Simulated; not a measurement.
What does this script print? It uses an electronic-structure code, Python API.

`ch6alfssi.xyz`
```text
11

F    -1.13780    1.52740    0.83960
C     0.01650    0.94100    0.58670
Si   -0.03640   -0.75890    1.33530
Al    0.37940    0.79730   -1.37980
S    -1.16130   -0.40220   -2.65190
H     0.84290    1.55390    1.03370
H     1.30860   -1.42730    1.10330
H    -1.05350   -1.53320    0.74700
H    -0.21630   -0.62670    2.84070
H     1.58520    1.46240   -2.03200
H    -0.46200   -1.59050   -2.40210
```

The script, `run_bde.py`:
```python
# -*- coding: utf-8 -*-
"""Cost of removing each kind of hydrogen from CH6AlFSSi, fragments frozen."""

import logging
import sys

import dft as az

logging.basicConfig(stream=sys.stdout, format="%(name)s: %(message)s")
logger = logging.getLogger("ch6alfssi")
logger.setLevel(logging.INFO)


def total_energy(molecule, charge=0, unpaired=0):
    calc = molecule.calculation().basis(gaussian="6-31G*").functional("cam_b3lyp")
    if charge:
        calc = calc.charge(charge)
    if unpaired:
        calc = calc.spin("collinear", total=unpaired)
    return calc.run(threads=1, backend="cpu").report["free_energy_ev"]

def without(molecule, index):
    rest = az.Crystal.molecule()
    for i, site in enumerate(molecule.cartesian_sites):
        if i != index:
            rest = rest.atom(site.symbol, site.position_ang)
    return rest


def main():
    ch6alfssi = az.Crystal.molecule_from_extxyz("ch6alfssi.xyz")

    whole = total_energy(ch6alfssi, 0)
    hydrogen = total_energy(az.Crystal.molecule().atom("H", (0, 0, 0)), 0, 1)
    logger.info(f"E(molecule) = {whole:.5f} eV, E(H) = {hydrogen:.5f} eV")
    for index in [5, 8, 9]:
        radical = total_energy(without(ch6alfssi, index), 0, 1)
        logger.info(f"H{index}: homolysis {96.485332 * (radical + hydrogen - whole):.1f} kJ/mol")
        anion = total_energy(without(ch6alfssi, index), -1)
        logger.info(f"H{index}: loss of a proton {96.485332 * (anion - whole):.1f} kJ/mol")


if __name__ == "__main__":
    main()
```

Running `python run_bde.py` prints:
```text
ch6alfssi: E(molecule) = -29158.70839 eV, E(H) = -13.51936 eV
ch6alfssi: H5: homolysis 419.2 kJ/mol
ch6alfssi: H5: loss of a proton 1643.1 kJ/mol
ch6alfssi: H8: homolysis 388.4 kJ/mol
ch6alfssi: H8: loss of a proton 1580.4 kJ/mol
ch6alfssi: H9: homolysis 344.7 kJ/mol
ch6alfssi: H9: loss of a proton 1542.1 kJ/mol
```

What to keep in mind:
- Total energies depend on the basis set; only differences at equal settings carry meaning.
- The geometry is a force-field or estimated start, not a minimum of this method, and the basis set is short of its limit. All parts are taken at fixed geometry, without zero-point energy.
- Anions want diffuse functions, which this basis lacks.
- It ran for 34 s on 1 thread of AMD EPYC 9B14 (Zen 4) (shared host), peak memory 0.41 GiB.
